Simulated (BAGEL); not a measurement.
**HF/STO-3G (density fitting with qzvpp-jkfit) run of ZnHBr (SMILES [ZnH][Br])**

What is the vertical ionisation energy of ZnHBr at HF/STO-3G (density fitting with qzvpp-jkfit)? 

The calculation is run with BAGEL 1.2.2.

2 further runs of the same task are left out: 1 that didn't finish, 1 set aside as unsound or not needed.

## Step 1: The system as given

ZnHBr has 3 atoms, charge 0, and is taken as a singlet. SMILES: `[ZnH][Br]`. The coordinates come from a PBE0-D4/def2-TZVP relaxation.

Bond lengths: Zn1–Br2 2.242 Å, Zn1–H3 1.524 Å. Angles: Br2–Zn1–H3 180.0°.

## Step 2: A single-point energy at HF/STO-3G (density fitting with qzvpp-jkfit)

calc.json reads:

```json
{ "bagel": [

{
  "title": "molecule",
  "basis": "sto-3g",
  "df_basis": "qzvpp-jkfit",
  "angstrom": true,
  "geometry": [
    { "atom": "Zn", "xyz": [      -0.193800,      -0.111300,      -0.118200 ] },
    { "atom": "Br", "xyz": [       1.589400,       0.729900,       0.948500 ] },
    { "atom": "H", "xyz": [      -1.406500,      -0.683300,      -0.843500 ] }
  ]
},

{ "title": "hf", "charge": 0 },

{ "title": "print", "file": "orbitals.molden", "orbitals": true }

]}
```

Launch:

```bash
$ BAGEL_NUM_THREADS=1 BAGEL calc.json > calc.out
```

The log of the run:

```text
* using 1 threads per process

  ===============================================================
  ===============================================================

  *** Geometry ***

  { "atom" : "Zn", "xyz" : [     -0.366229,     -0.210327,     -0.223366 ] },
  { "atom" : "Br", "xyz" : [      3.003531,      1.379311,      1.792405 ] },
  { "atom" : "H", "xyz" : [     -2.657900,     -1.291250,     -1.593984 ] },

  Number of auxiliary basis functions:      548

  Since a DF basis is specified, we compute 2- and 3-index integrals:
    o Being stored without compression. Storage requirement is 0.006 GB

  Number of basis functions:       37
  Number of electrons      :       66

    * METHOD: MOLECULE                             0.22

  *** RHF ***

  === Nuclear Repulsion ===
   263.1942408118

      * DIIS with orbital gradients will be used.

  === RHF iteration (sto-3g) ===
      0      -4295.76962747          0.05751877           0.05
      1      -4295.66435167          0.05940246           0.05
      2      -4301.61577097          0.03644293           0.05
      3      -4302.07025764          0.02419767           0.05
      4      -4302.15892289          0.02137510           0.05
      5      -4302.15257962          0.02166117           0.05
      6      -4302.47523133          0.00633492           0.05
      7      -4302.48484818          0.00246499           0.05
      8      -4302.48706640          0.00036066           0.05
      9      -4302.48716396          0.00006329           0.05
     10      -4302.48716747          0.00000980           0.05
     11      -4302.48716760          0.00000179           0.05
     12      -4302.48716760          0.00000072           0.05
     13      -4302.48716760          0.00000025           0.05
     14      -4302.48716760          0.00000012           0.05
     15      -4302.48716760          0.00000007           0.05
     16      -4302.48716760          0.00000005           0.05
     17      -4302.48716760          0.00000004           0.05
     18      -4302.48716760          0.00000002           0.05
     19      -4302.48716760          0.00000002           0.05
     20      -4302.48716760          0.00000001           0.05
    * SCF iteration converged.

    * Permanent dipole moment:
           (    0.693074,     0.326779,     0.414297) a.u.

    * METHOD: HF                                   1.16

    * METHOD: PRINT                                0.00

  ===============================================================
```

It took 1.6 s on 1 thread of Arm Neoverse V2, shared host; peak memory 0.08 GiB.

## Step 3: The doublet cation at the same level

hf.json reads:

```json
{ "bagel": [

{
  "title": "molecule",
  "basis": "sto-3g",
  "df_basis": "qzvpp-jkfit",
  "angstrom": true,
  "geometry": [
    { "atom": "Zn", "xyz": [   -0.193800,   -0.111300,   -0.118200 ] },
    { "atom": "Br", "xyz": [    1.589400,    0.729900,    0.948500 ] },
    { "atom": "H", "xyz": [   -1.406500,   -0.683300,   -0.843500 ] }
  ]
},
{ "title": "uhf", "charge": 1, "nopen": 1 },
{ "title": "print", "file": "orbitals.molden", "orbitals": true }

]}
```

Launch:

```bash
$ BAGEL_NUM_THREADS=1 BAGEL hf.json > hf.out
```

The log of the run:

```text
* using 1 threads per process

  ===============================================================
  ===============================================================

  *** Geometry ***

  { "atom" : "Zn", "xyz" : [     -0.366229,     -0.210327,     -0.223366 ] },
  { "atom" : "Br", "xyz" : [      3.003531,      1.379311,      1.792405 ] },
  { "atom" : "H", "xyz" : [     -2.657900,     -1.291250,     -1.593984 ] },

  Number of auxiliary basis functions:      548

  Since a DF basis is specified, we compute 2- and 3-index integrals:
    o Being stored without compression. Storage requirement is 0.006 GB

  Number of basis functions:       37
  Number of electrons      :       66

    * METHOD: MOLECULE                             0.22

  *** Open-shell HF ***

  === Nuclear Repulsion ===
   263.1942408118

      * DIIS with orbital gradients will be used.

  === UHF iteration (sto-3g) ===
      0      -4291.74195223          0.14359994           0.10
      1      -4294.14248797          0.10623693           0.10
      2      -4281.96741735          0.09975342           0.10
      3      -4300.97094257          0.07491296           0.10
      4      -4301.31025526          0.05958850           0.10
      5      -4300.93136078          0.08072974           0.10
      6      -4301.22738690          0.06368721           0.10
      7      -4301.26981101          0.06133683           0.10
      8      -4293.77274484          0.19917789           0.10
      9      -4302.35114346          0.02259535           0.10
     10      -4302.45770082          0.01276994           0.10
     11      -4302.48745436          0.00755708           0.10
     12      -4302.49489568          0.00498625           0.10
     13      -4302.50036728          0.00128721           0.10
     14      -4302.50105423          0.00045844           0.10
     15      -4302.50119369          0.00038220           0.10
     16      -4302.50130902          0.00036177           0.10
     17      -4302.50148635          0.00033049           0.10
     18      -4302.50178530          0.00025179           0.10
     19      -4302.50190172          0.00019900           0.10
     20      -4302.50194924          0.00018527           0.10
     21      -4302.50199173          0.00017685           0.10
     22      -4302.50208391          0.00015802           0.10
     23      -4302.50210869          0.00015317           0.10
     24      -4302.50214846          0.00015184           0.10
     25      -4302.50214704          0.00015228           0.10
     26      -4302.50213508          0.00015171           0.10
     27      -4302.50215070          0.00015289           0.10
     28      -4302.50210094          0.00014602           0.10
     29      -4302.50193612          0.00013543           0.10
     30      -4302.50183004          0.00012578           0.10
     31      -4302.50153553          0.00016150           0.10
     32      -4302.50152439          0.00017091           0.10
     33      -4302.50171196          0.00013900           0.10
     34      -4302.50159722          0.00012100           0.10
     35      -4302.50156621          0.00010993           0.10
     36      -4302.50166910          0.00010303           0.10
     37      -4302.50161514          0.00010566           0.10
     38      -4302.50161901          0.00009787           0.10
     39      -4302.50144236          0.00008964           0.10
     40      -4302.50137458          0.00009001           0.10
     41      -4302.50136320          0.00009802           0.10
     42      -4302.50131812          0.00009026           0.10
     43      -4302.50126327          0.00006612           0.10
     44      -4302.50122229          0.00005024           0.10
     45      -4302.50123533          0.00007820           0.10
     46      -4302.50124016          0.00005827           0.10
     47      -4302.50122946          0.00002264           0.10
     48      -4302.50122448          0.00001924           0.10
     49      -4302.50122671          0.00001863           0.10
     50      -4302.50122507          0.00001853           0.10
     51      -4302.50122780          0.00001884           0.10
     52      -4302.50123142          0.00001646           0.10
     53      -4302.50124161          0.00001252           0.10
     54      -4302.50124158          0.00001219           0.10
     55      -4302.50124166          0.00001125           0.10
     56      -4302.50123869          0.00001073           0.10
     57      -4302.50123860          0.00000748           0.10
     58      -4302.50123881          0.00000628           0.10
     59      -4302.50123904          0.00000574           0.10
     60      -4302.50123897          0.00000399           0.10
     61      -4302.50123912          0.00000183           0.10
     62      -4302.50123920          0.00000070           0.10
     63      -4302.50123921          0.00000032           0.10
     64      -4302.50123921          0.00000022           0.10
     65      -4302.50123921          0.00000017           0.10
     66      -4302.50123921          0.00000011           0.10
     67      -4302.50123921          0.00000010           0.10
     68      -4302.50123921          0.00000009           0.10
     69      -4302.50123921          0.00000008           0.10
     70      -4302.50123921          0.00000008           0.10
     71      -4302.50123921          0.00000007           0.10
     72      -4302.50123921          0.00000005           0.10
     73      -4302.50123921          0.00000004           0.10
     74      -4302.50123921          0.00000003           0.10
     75      -4302.50123921          0.00000002           0.10
     76      -4302.50123921          0.00000002           0.10
     77      -4302.50123921          0.00000001           0.10
     78      -4302.50123921          0.00000001           0.10
    * SCF iteration converged.

    * S^2 (UHF) is 0.7665

    * Permanent dipole moment:
           (    1.677605,     0.791413,     1.003578) a.u.

    * METHOD: UHF                                  7.86

    * METHOD: PRINT                                0.00

  ===============================================================
```

Run time: 8.4 s. Hardware: 1 thread of Arm Neoverse V2, shared host; peak memory 0.08 GiB.

## Step 4: What came out

At HF/STO-3G (density fitting with qzvpp-jkfit):

| quantity | value |
| --- | --- |
| singlet ZnHBr: total energy | -4302.48717 Eh |
| singlet ZnHBr: dipole moment | 2.21 D |
| singlet ZnHBr: HOMO energy | -3.94 eV |
| singlet ZnHBr: LUMO energy | 5.12 eV |
| singlet ZnHBr: HOMO–LUMO gap | 9.07 eV |
| doublet cation: total energy | -4302.50124 Eh |
| doublet cation: ⟨S²⟩ | 0.766 |
| vertical ionisation energy (to the doublet cation), in doubt | -0.383 eV |

In words: This value lies far from the orbital energy or is too small for a neutral ground state: the hole may sit in another orbital, or the first species is not in its lowest state. In a minimal basis such a difference can be off by several eV, whatever the method.
